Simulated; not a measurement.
**C₃H₆BNO: ring puckering**

Aim: map the energy of C3H6BNO, SMILES CB1COC=N1 over two coordinates, and find its wells, ridges and stiffness.

The runs use an electronic-structure code; RKS r2SCAN0-D4/def2-SVP.

## Step 1: Starting geometry

12 atoms, charge 0, spin multiplicity 1.

Atoms are counted from 1 here; the program's logs count them from 0.

Bond lengths: C1–B2 1.566 Å, C1–H7 1.108 Å, C1–H8 1.114 Å, C1–H9 1.108 Å, B2–C3 1.598 Å, B2–N6 1.458 Å, C3–O4 1.462 Å, C3–H10 1.111 Å, C3–H11 1.111 Å, O4–C5 1.346 Å, C5–N6 1.297 Å, C5–H12 1.108 Å. Angles: B2–C1–H7 114.6°, B2–C1–H8 107.8°, B2–C1–H9 111.8°, H7–C1–H8 106.7°, H7–C1–H9 109.7°, H8–C1–H9 105.7°, C1–B2–C3 128.8°, C1–B2–N6 125.7°, C3–B2–N6 105.4°, B2–C3–O4 102.8°, B2–C3–H10 115.4°, B2–C3–H11 115.7°, O4–C3–H10 107.7°, O4–C3–H11 107.7°, H10–C3–H11 107.0°, C3–O4–C5 105.2°, O4–C5–N6 121.8°, O4–C5–H12 112.3° and more.

As a file:

```mol
C3H6BNO
  3D, bonds by distance, orders not assigned

 12 12  0  0  0  0  0  0  0  0999 V2000
   -0.5077   -0.9649    1.5350 C   0  0
   -0.1514   -0.0316    0.3288 B   0  0
    0.7807   -0.3365   -0.9331 C   0  0
    0.6800    0.8948   -1.7141 O   0  0
   -0.1406    1.6948   -1.0089 C   0  0
   -0.6611    1.3179    0.1179 N   0  0
    0.2272   -1.7714    1.7267 H   0  0
   -1.4776   -1.4630    1.3048 H   0  0
   -0.6795   -0.3874    2.4655 H   0  0
    1.8549   -0.5046   -0.7033 H   0  0
    0.4522   -1.1769   -1.5819 H   0  0
   -0.3001    2.6738   -1.5034 H   0  0
  1  2  8  0
  1  7  8  0
  1  8  8  0
  1  9  8  0
  2  3  8  0
  2  6  8  0
  3  4  8  0
  3 10  8  0
  3 11  8  0
  4  5  8  0
  5  6  8  0
  5 12  8  0
M  END
```

This geometry comes from a loose relaxation at PBE in a small basis, which is not shown.

## Step 2: Geometry optimisation

The input, input.yaml:

```yaml
crystal:
  periodic: [false, false, false]
  atoms:
    - { symbol: C, position_ang: [-0.507745, -0.964873, 1.535003] }
    - { symbol: B, position_ang: [-0.15135, -0.031599, 0.328799] }
    - { symbol: C, position_ang: [0.780681, -0.336505, -0.933064] }
    - { symbol: O, position_ang: [0.680004, 0.894759, -1.714088] }
    - { symbol: C, position_ang: [-0.140606, 1.694827, -1.008864] }
    - { symbol: "N", position_ang: [-0.661099, 1.317883, 0.11792] }
    - { symbol: H, position_ang: [0.227158, -1.771422, 1.726714] }
    - { symbol: H, position_ang: [-1.477644, -1.463007, 1.304801] }
    - { symbol: H, position_ang: [-0.679545, -0.38744, 2.465473] }
    - { symbol: H, position_ang: [1.854935, -0.504645, -0.703349] }
    - { symbol: H, position_ang: [0.452205, -1.176859, -1.581917] }
    - { symbol: H, position_ang: [-0.300094, 2.673781, -1.50343] }
basis:
  gaussian: { orbitals: def2-SVP }
hamiltonian:
  xc: { name: r2SCAN0 }
  dispersion: d4
output:
  forces: true
relax:
  f_tol: 0.003
  max_steps: 120
```

Run with:

```sh
dft run input.yaml --threads 1 --pin off --max-ram 2560MiB --backend cpu --events-out ev --progress --plain --runs-dir out
```

What it wrote:

```text
Warning: RAYON_NUM_THREADS=1 ignored (pool sized by the plan → 1); use --threads N
The last accepted step is kept in <dir> (removed where the run ends without a failure and the disk answers)
Engine: dft, x86_64-unknown-linux-gnu
Functional definition: r2SCAN0
  parameter a = 0.25
  parameter k0 = 0.174
  parameter k1 = 0.065
  parameter a1 = 4.9479
  exchange = (1 - a)*r2scan_x(k0 = k0, k1 = k1, a1 = a1) + a*exact_x
  correlation = r2scan_c
1295 factors; integrals over basis functions are off by at most 3.4e-4 eV
mean field evaluation 1: about -7404.9918 eV, gradient 5.5e1 eV
mean field evaluation 2: about -7401.9845 eV, gradient 6.5e1 eV
mean field evaluation 4: about -7411.8068 eV, gradient 3.4e0 eV
mean field evaluation 8: about -7411.8952 eV, gradient 3.5e-1 eV
mean field evaluation 16: about -7411.8955 eV, gradient 3.0e-5 eV
mean field -7411.89550851 eV, -272.3821359743 hartree, gradient 3.0e-5 eV, S^2 0.000000; 0 other end points of the search recorded, 0 dependent functions left out
the calculation of the forces begins
reference -7411.89551612 eV, -272.3821362542 hartree; 22, 22 occupied and 92, 92 virtual orbitals, 1295 factors
relax step   1: F+E_penalty+E_count = -7411.96515599 eV  Δ(F+E_penalty+E_count) = +0.000e0 eV  max|allowed force component| = 1.080e0 eV/Å  Δτ_max = 0.0000 Å  (28 SCF iters, accepted)
these checks for a lower state are left out or cut short: starts, cluster_reference, orbital_swaps, neighbouring_geometries, increment
1295 factors; integrals over basis functions are off by at most 3.2e-4 eV
mean field -7411.94335778 eV, -272.3838944028 hartree, gradient 1.5e-5 eV, S^2 0.000000; 0 other end points of the search recorded, 0 dependent functions left out
the calculation of the forces begins
reference -7411.94336536 eV, -272.3838946812 hartree; 22, 22 occupied and 92, 92 virtual orbitals, 1295 factors
relax step   2: F+E_penalty+E_count = -7412.01319994 eV  Δ(F+E_penalty+E_count) = -4.804e-2 eV  max|allowed force component| = 3.787e-1 eV/Å  Δτ_max = 0.0235 Å  (31 SCF iters, accepted)
these checks for a lower state are left out or cut short: starts, cluster_reference, orbital_swaps, neighbouring_geometries, increment
1295 factors; integrals over basis functions are off by at most 3.2e-4 eV
mean field evaluation 32: about -7411.9487 eV, gradient 1.5e-5 eV
mean field -7411.94873731 eV, -272.3840920969 hartree, gradient 1.5e-5 eV, S^2 0.000000; 0 other end points of the search recorded, 0 dependent functions left out
the calculation of the forces begins
reference -7411.94874488 eV, -272.3840923749 hartree; 22, 22 occupied and 92, 92 virtual orbitals, 1295 factors
relax step   3: F+E_penalty+E_count = -7412.01864287 eV  Δ(F+E_penalty+E_count) = -5.443e-3 eV  max|allowed force component| = 5.465e-2 eV/Å  Δτ_max = 0.0093 Å  (32 SCF iters, accepted)
these checks for a lower state are left out or cut short: starts, cluster_reference, orbital_swaps, neighbouring_geometries, increment
1295 factors; integrals over basis functions are off by at most 3.2e-4 eV
mean field -7411.94887445 eV, -272.3840971367 hartree, gradient 1.3e-5 eV, S^2 0.000000; 0 other end points of the search recorded, 0 dependent functions left out
the calculation of the forces begins
reference -7411.94888202 eV, -272.3840974147 hartree; 22, 22 occupied and 92, 92 virtual orbitals, 1295 factors
relax step   4: F+E_penalty+E_count = -7412.01878678 eV  Δ(F+E_penalty+E_count) = -1.439e-4 eV  max|allowed force component| = 3.355e-2 eV/Å  Δτ_max = 0.0026 Å  (25 SCF iters, accepted)
these checks for a lower state are left out or cut short: starts, cluster_reference, orbital_swaps, neighbouring_geometries, increment
1295 factors; integrals over basis functions are off by at most 3.2e-4 eV
mean field -7411.94897077 eV, -272.3841006763 hartree, gradient 1.8e-5 eV, S^2 0.000000; 0 other end points of the search recorded, 0 dependent functions left out
the calculation of the forces begins
reference -7411.94897833 eV, -272.3841009543 hartree; 22, 22 occupied and 92, 92 virtual orbitals, 1295 factors
relax step   5: F+E_penalty+E_count = -7412.01887898 eV  Δ(F+E_penalty+E_count) = -9.221e-5 eV  max|allowed force component| = 6.387e-3 eV/Å  Δτ_max = 0.0116 Å  (24 SCF iters, accepted)
these checks for a lower state are left out or cut short: starts, cluster_reference, orbital_swaps, neighbouring_geometries, increment
1295 factors; integrals over basis functions are off by at most 3.2e-4 eV
mean field -7411.94900274 eV, -272.3841018513 hartree, gradient 1.4e-5 eV, S^2 0.000000; 0 other end points of the search recorded, 0 dependent functions left out
the calculation of the forces begins
reference -7411.94901031 eV, -272.3841021294 hartree; 22, 22 occupied and 92, 92 virtual orbitals, 1295 factors
relax step   6: F+E_penalty+E_count = -7412.01890891 eV  Δ(F+E_penalty+E_count) = -2.993e-5 eV  max|allowed force component| = 1.416e-2 eV/Å  Δτ_max = 0.0096 Å  (24 SCF iters, accepted)
these checks for a lower state are left out or cut short: starts, cluster_reference, orbital_swaps, neighbouring_geometries, increment
1295 factors; integrals over basis functions are off by at most 3.2e-4 eV
mean field -7411.94904870 eV, -272.3841035404 hartree, gradient 1.5e-5 eV, S^2 0.000000; 0 other end points of the search recorded, 0 dependent functions left out
the calculation of the forces begins
reference -7411.94905627 eV, -272.3841038186 hartree; 22, 22 occupied and 92, 92 virtual orbitals, 1295 factors
relax step   7: F+E_penalty+E_count = -7412.01895257 eV  Δ(F+E_penalty+E_count) = -4.365e-5 eV  max|allowed force component| = 2.412e-2 eV/Å  Δτ_max = 0.0199 Å  (32 SCF iters, accepted)
these checks for a lower state are left out or cut short: starts, cluster_reference, orbital_swaps, neighbouring_geometries, increment
1295 factors; integrals over basis functions are off by at most 3.2e-4 eV
mean field -7411.94908016 eV, -272.3841046964 hartree, gradient 1.7e-5 eV, S^2 0.000000; 0 other end points of the search recorded, 0 dependent functions left out
the calculation of the forces begins
reference -7411.94908773 eV, -272.3841049747 hartree; 22, 22 occupied and 92, 92 virtual orbitals, 1295 factors
relax step   8: F+E_penalty+E_count = -7412.01898283 eV  Δ(F+E_penalty+E_count) = -3.026e-5 eV  max|allowed force component| = 2.143e-2 eV/Å  Δτ_max = 0.0153 Å  (24 SCF iters, accepted)
these checks for a lower state are left out or cut short: starts, cluster_reference, orbital_swaps, neighbouring_geometries, increment
1295 factors; integrals over basis functions are off by at most 3.1e-4 eV
mean field evaluation 64: about -7411.8794 eV, gradient 4.9e-1 eV
mean field -7411.94910686 eV, -272.3841056776 hartree, gradient 2.5e-5 eV, S^2 0.000000; 0 other end points of the search recorded, 0 dependent functions left out
the calculation of the forces begins
reference -7411.94911443 eV, -272.3841059559 hartree; 22, 22 occupied and 92, 92 virtual orbitals, 1295 factors
relax step   9: F+E_penalty+E_count = -7412.01901047 eV  Δ(F+E_penalty+E_count) = -2.764e-5 eV  max|allowed force component| = 2.584e-2 eV/Å  Δτ_max = 0.0103 Å  (24 SCF iters, accepted)
these checks for a lower state are left out or cut short: starts, cluster_reference, orbital_swaps, neighbouring_geometries, increment
1295 factors; integrals over basis functions are off by at most 3.1e-4 eV
mean field -7411.94912857 eV, -272.3841064755 hartree, gradient 2.6e-5 eV, S^2 0.000000; 0 other end points of the search recorded, 0 dependent functions left out
the calculation of the forces begins
reference -7411.94913615 eV, -272.3841067538 hartree; 22, 22 occupied and 92, 92 virtual orbitals, 1295 factors
relax step  10: F+E_penalty+E_count = -7412.01903375 eV  Δ(F+E_penalty+E_count) = -2.328e-5 eV  max|allowed force component| = 2.030e-2 eV/Å  Δτ_max = 0.0061 Å  (23 SCF iters, accepted)
these checks for a lower state are left out or cut short: starts, cluster_reference, orbital_swaps, neighbouring_geometries, increment
1295 factors; integrals over basis functions are off by at most 3.1e-4 eV
mean field -7411.94913602 eV, -272.3841067490 hartree, gradient 2.4e-5 eV, S^2 0.000000; 0 other end points of the search recorded, 0 dependent functions left out
the calculation of the forces begins
reference -7411.94914359 eV, -272.3841070273 hartree; 22, 22 occupied and 92, 92 virtual orbitals, 1295 factors
relax step  11: F+E_penalty+E_count = -7412.01904195 eV  Δ(F+E_penalty+E_count) = -8.200e-6 eV  max|allowed force component| = 1.608e-2 eV/Å  Δτ_max = 0.0097 Å  (24 SCF iters, accepted)
these checks for a lower state are left out or cut short: starts, cluster_reference, orbital_swaps, neighbouring_geometries, increment
1295 factors; integrals over basis functions are off by at most 3.1e-4 eV
mean field -7411.94915333 eV, -272.3841073853 hartree, gradient 1.3e-5 eV, S^2 0.000000; 0 other end points of the search recorded, 0 dependent functions left out
the calculation of the forces begins
reference -7411.94916090 eV, -272.3841076636 hartree; 22, 22 occupied and 92, 92 virtual orbitals, 1295 factors
relax step  12: F+E_penalty+E_count = -7412.01905897 eV  Δ(F+E_penalty+E_count) = -1.702e-5 eV  max|allowed force component| = 1.439e-2 eV/Å  Δτ_max = 0.0018 Å  (24 SCF iters, accepted)
these checks for a lower state are left out or cut short: starts, cluster_reference, orbital_swaps, neighbouring_geometries, increment
1295 factors; integrals over basis functions are off by at most 3.1e-4 eV
mean field -7411.94915899 eV, -272.3841075932 hartree, gradient 8.2e-5 eV, S^2 0.000000; 0 other end points of the search recorded, 0 dependent functions left out
the calculation of the forces begins
reference -7411.94916656 eV, -272.3841078715 hartree; 22, 22 occupied and 92, 92 virtual orbitals, 1295 factors
relax step  13: F+E_penalty+E_count = -7412.01906124 eV  Δ(F+E_penalty+E_count) = -2.271e-6 eV  max|allowed force component| = 8.219e-3 eV/Å  Δτ_max = 0.0024 Å  (21 SCF iters, accepted)
these checks for a lower state are left out or cut short: starts, cluster_reference, orbital_swaps, neighbouring_geometries, increment
1295 factors; integrals over basis functions are off by at most 3.1e-4 eV
mean field evaluation 96: about -7411.9492 eV, gradient 1.3e-5 eV
mean field -7411.94915410 eV, -272.3841074136 hartree, gradient 1.3e-5 eV, S^2 0.000000; 0 other end points of the search recorded, 0 dependent functions left out
the calculation of the forces begins
reference -7411.94916167 eV, -272.3841076919 hartree; 22, 22 occupied and 92, 92 virtual orbitals, 1295 factors
relax step  14: F+E_penalty+E_count = -7412.01905519 eV  Δ(F+E_penalty+E_count) = +6.051e-6 eV  max|allowed force component| = 2.362e-2 eV/Å  Δτ_max = 0.0036 Å  (24 SCF iters, rejected (line search))
these checks for a lower state are left out or cut short: starts, cluster_reference, orbital_swaps, neighbouring_geometries, increment
1295 factors; integrals over basis functions are off by at most 3.1e-4 eV
mean field -7411.94916778 eV, -272.3841079164 hartree, gradient 4.9e-5 eV, S^2 0.000000; 0 other end points of the search recorded, 0 dependent functions left out
the calculation of the forces begins
reference -7411.94917535 eV, -272.3841081947 hartree; 22, 22 occupied and 92, 92 virtual orbitals, 1295 factors
relax step  15: F+E_penalty+E_count = -7412.01907082 eV  Δ(F+E_penalty+E_count) = -9.579e-6 eV  max|allowed force component| = 2.614e-3 eV/Å  Δτ_max = 0.0018 Å  (21 SCF iters, accepted)
these checks for a lower state are left out or cut short: starts, cluster_reference, orbital_swaps, neighbouring_geometries, increment
1295 factors; integrals over basis functions are off by at most 3.1e-4 eV
mean field -7411.94917176 eV, -272.3841080625 hartree, gradient 2.3e-5 eV, S^2 0.000000; 0 other end points of the search recorded, 0 dependent functions left out
the calculation of the forces begins
reference -7411.94917933 eV, -272.3841083408 hartree; 22, 22 occupied and 92, 92 virtual orbitals, 1295 factors
relax step  16: F+E_penalty+E_count = -7412.01907483 eV  Δ(F+E_penalty+E_count) = -4.013e-6 eV  max|allowed force component| = 3.106e-3 eV/Å  Δτ_max = 0.0054 Å  (23 SCF iters, accepted)
these checks for a lower state are left out or cut short: starts, cluster_reference, orbital_swaps, neighbouring_geometries, increment
1295 factors; integrals over basis functions are off by at most 3.1e-4 eV
mean field -7411.94917643 eV, -272.3841082340 hartree, gradient 1.2e-5 eV, S^2 0.000000; 0 other end points of the search recorded, 0 dependent functions left out
the calculation of the forces begins
reference -7411.94918400 eV, -272.3841085125 hartree; 22, 22 occupied and 92, 92 virtual orbitals, 1295 factors
relax step  17: F+E_penalty+E_count = -7412.01907888 eV  Δ(F+E_penalty+E_count) = -4.051e-6 eV  max|allowed force component| = 5.258e-3 eV/Å  Δτ_max = 0.0154 Å  (24 SCF iters, accepted)
these checks for a lower state are left out or cut short: starts, cluster_reference, orbital_swaps, neighbouring_geometries, increment
1295 factors; integrals over basis functions are off by at most 3.1e-4 eV
mean field -7411.94917173 eV, -272.3841080616 hartree, gradient 1.9e-5 eV, S^2 0.000000; 0 other end points of the search recorded, 0 dependent functions left out
the calculation of the forces begins
reference -7411.94917931 eV, -272.3841083400 hartree; 22, 22 occupied and 92, 92 virtual orbitals, 1295 factors
relax step  18: F+E_penalty+E_count = -7412.01907340 eV  Δ(F+E_penalty+E_count) = +5.480e-6 eV  max|allowed force component| = 1.364e-2 eV/Å  Δτ_max = 0.0049 Å  (23 SCF iters, rejected (line search))
these checks for a lower state are left out or cut short: starts, cluster_reference, orbital_swaps, neighbouring_geometries, increment
1295 factors; integrals over basis functions are off by at most 3.1e-4 eV
mean field -7411.94917935 eV, -272.3841083415 hartree, gradient 2.9e-5 eV, S^2 0.000000; 0 other end points of the search recorded, 0 dependent functions left out
the calculation of the forces begins
reference -7411.94918693 eV, -272.3841086200 hartree; 22, 22 occupied and 92, 92 virtual orbitals, 1295 factors
relax step  19: F+E_penalty+E_count = -7412.01908138 eV  Δ(F+E_penalty+E_count) = -2.494e-6 eV  max|allowed force component| = 2.434e-3 eV/Å  Δτ_max = 0.0005 Å  (20 SCF iters, accepted)
1295 factors; integrals over basis functions are off by at most 3.1e-4 eV
mean field evaluation 128: about -7411.2967 eV, gradient 1.7e1 eV
mean field -7411.94917935 eV, -272.3841083415 hartree, gradient 2.9e-5 eV, S^2 0.000000; 1 other end points of the search recorded, 0 dependent functions left out
the calculation of the forces begins
reference -7411.94918693 eV, -272.3841086200 hartree; 22, 22 occupied and 92, 92 virtual orbitals, 1295 factors
Total energy: -7412.01908895 eV, -272.3866774720 hartree
Atom 0 at    -0.510814    -0.967139     1.518144 Å, force     0.000363     0.000575     0.000306 eV/Å
Atom 1 at    -0.154780    -0.040113     0.317955 Å, force    -0.002434    -0.000913    -0.001714 eV/Å
Atom 2 at     0.798340    -0.323491    -0.921764 Å, force     0.000156    -0.001090     0.000176 eV/Å
Atom 3 at     0.678758     0.891541    -1.684222 Å, force    -0.000481     0.000375     0.000493 eV/Å
Atom 4 at    -0.154554     1.669616    -1.010023 Å, force     0.000861    -0.001074    -0.000764 eV/Å
Atom 5 at    -0.680003     1.288967     0.092769 Å, force     0.000730     0.001374     0.001231 eV/Å
Atom 6 at     0.160229    -1.821490     1.655621 Å, force    -0.000105    -0.000013     0.000312 eV/Å
Atom 7 at    -1.523215    -1.365489     1.349974 Å, force     0.000381     0.000296    -0.000192 eV/Å
Atom 8 at    -0.569146    -0.393586     2.451095 Å, force     0.000171    -0.000411    -0.000031 eV/Å
Atom 9 at     1.857810    -0.466481    -0.671434 Å, force     0.000503     0.000468     0.000052 eV/Å
Atom 10 at     0.497992    -1.161488    -1.564371 Å, force     0.000352     0.000382    -0.000023 eV/Å
Atom 11 at    -0.323717     2.634051    -1.499746 Å, force    -0.000498     0.000032     0.000154 eV/Å
Dipole moment:     0.211335    -0.254714    -0.158508 e Å
```

Wall time 98 s (1 thread of Intel Xeon 6975P-C (Granite Rapids), shared host); peak memory 0.3 GiB.

Along the way:

```tsv
step	energy from step 1 (eV)	largest force component (eV/Å)
1	0.0000	1.0801
2	-0.0480	0.3787
3	-0.0535	0.0547
4	-0.0536	0.0335
5	-0.0537	0.0064
6	-0.0538	0.0142
7	-0.0538	0.0241
8	-0.0538	0.0214
9	-0.0539	0.0258
10	-0.0539	0.0203
11	-0.0539	0.0161
12	-0.0539	0.0144
13	-0.0539	0.0082
14	-0.0539	0.0236
15	-0.0539	0.0026
16	-0.0539	0.0031
17	-0.0539	0.0053
18	-0.0539	0.0136
19	-0.0539	0.0024
```

Distances of close pairs at the start and the end, largest changes first:

```tsv
bond	before (Å)	after (Å)	change (Å)
C3–O4	1.462	1.439	-0.022
O4–C5	1.346	1.325	-0.021
C5–N6	1.297	1.280	-0.018
C5–H12	1.108	1.095	-0.014
C1–H8	1.114	1.101	-0.014
C3–H11	1.111	1.098	-0.013
C3–H10	1.111	1.098	-0.013
C1–H7	1.108	1.095	-0.013
```

## Step 3: The grid

The axes are (1) ring dihedral O4–C5–N6–B2: 9 values from −45.0 °; (2) ring dihedral N6–B2–C3–O4: 9 values from −45.0 °.

Energies count from the relaxed molecule at the same level. Points are written as (first, second).

Below, 3 of the grid's runs; all are launched alike.

(Part 1 of 2 ends here.)
